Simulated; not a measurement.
# ReAu2: one candidate structure

Aim: relax ReAu2 from this start, tetragonal zirconia type (P4_2/nmc, No. 137), and see where it ends.

Program: an electronic-structure code. Level of theory: DFT PBE, scalar-relativistic, plane waves, PAW. These are calculated values, not measurements.

### Step 1. Starting point

It takes space group P4_2/nmc (No. 137, tetragonal). Conventional cell: a = 4.235 Å, b = 4.235 Å, c = 6.097 Å, α = 90.00°, β = 90.00°, γ = 90.00°. Re (site symmetry -4m2) is surrounded by 8 Au at 2.45 to 2.79 Å. Au (site symmetry 2mm) has 4 Re at 2.45 to 2.79 Å as nearest neighbours.

As a file:

```
CELL_PARAMETERS angstrom
4.23512 0.00000 0.00000
0.00000 4.23512 0.00000
0.00000 0.00000 6.09694
ATOMIC_POSITIONS crystal
Re 0.00000 0.00000 0.00000
Re 0.50000 0.50000 0.50000
Au 0.00000 0.50000 0.20300
Au 0.00000 0.50000 0.70300
Au 0.50000 0.00000 0.29700
Au 0.50000 0.00000 0.79700
```

This is candidate A: tetragonal zirconia type (P4_2/nmc, No. 137).

### Step 2. Probe: one point at the start (candidate A)

Contents of input.yaml:

```yaml
crystal:
  lattice:
    - [4.235115688, 0.0, 0.0]
    - [0.0, 4.235115688, 0.0]
    - [0.0, 0.0, 6.0969366583]
  atoms:
    - { symbol: Re, position: [0.0, 0.0, 0.0] }
    - { symbol: Re, position: [0.5, 0.5, 0.5] }
    - { symbol: Au, position: [0.0, 0.5, 0.203] }
    - { symbol: Au, position: [0.0, 0.5, 0.703] }
    - { symbol: Au, position: [0.5, 0.0, 0.297] }
    - { symbol: Au, position: [0.5, 0.0, 0.797] }
basis:
  ecutwfc: 420
kpoints:
  mp_grid: { grid: [4, 4, 4] }
hamiltonian:
  xc: pbe
scf:
  occupations: { method: gaussian, width: 0.1 }
  lower_state_search: "off"
output:
  forces: true
  stress: true
  eigenvalues: true
```

Launch:

```bash
$ dft run input.yaml --threads 1 --pin off --max-ram 2560MiB --backend cpu --events-out ev --progress --plain --runs-dir out
```

Log, cut to the lines that bear on the results:

```text
Warning: RAYON_NUM_THREADS=1 ignored (pool sized by the plan → 1); use --threads N
[...]
Pseudopotentials: kind: paw
Pseudopotential: Re, paw, valence charge 15, recommended cutoff 420 eV (normal), Re.paw
Pseudopotential: Au, paw, valence charge 19, recommended cutoff 420 eV (normal), Au.paw
Functional definition: PBE
[...]
Crystal: 6 atoms, lattice volume = 109.356 Å³
Basis set: ecut = 420 eV, 2141 PW (Γ), exchange–correlation on 60×60×90 points (8 copies of the dense FFT grid, shifted against one another)
Bands: 64, of which v1, the nominal top of the filled ones, is band 53 counted from 1 (52 counted from 0)
Symmetry: 16 space group operations
Space group: P42/nmc (ITA 137), of the structure as read, at distance tolerance 4.8e-5 Å
[...]
SCF converged after 7 iterations
Free energy (F): -74325.947780 eV
[...]
E sigma→0 (E₀):  -74325.928905 eV
Entropy (-TS):   -0.037749 eV (-6.292 meV/atom)
Fermi energy:    19.368457 eV
[...]
--- Forces (eV/Å), atoms counted from 1 ---
  atom   1  Re     0.00000000     0.00000000     0.00000000
  atom   2  Re     0.00000000     0.00000000     0.00000000
  atom   3  Au     0.00000000     0.00000000     1.27270264
  atom   4  Au    -0.00000000     0.00000000     1.27270264
  atom   5  Au     0.00000000     0.00000000    -1.27270264
  atom   6  Au     0.00000000     0.00000000    -1.27270264
[...]
--- Stress (GPa, compression-positive) ---
       22.725484       0.000000       0.000000
        0.000000      22.725484       0.000000
        0.000000       0.000000      21.549329
  P = ⅓ Tr σ = 22.3334 GPa (223.334 kbar)
--- Band table (eV; the first three rows and the last of 18) ---
[...]
```

Wall time 6.8 s (1 thread of Arm Neoverse V2, shared host); peak memory 0.4 GiB.

The probe gives pressure 22.3 GPa, largest force 1.27 eV/Å, gap on this mesh none (metal). Stress or forces are large, so a loose relaxation on a coarse mesh comes first.

[end of part 1 of 4]
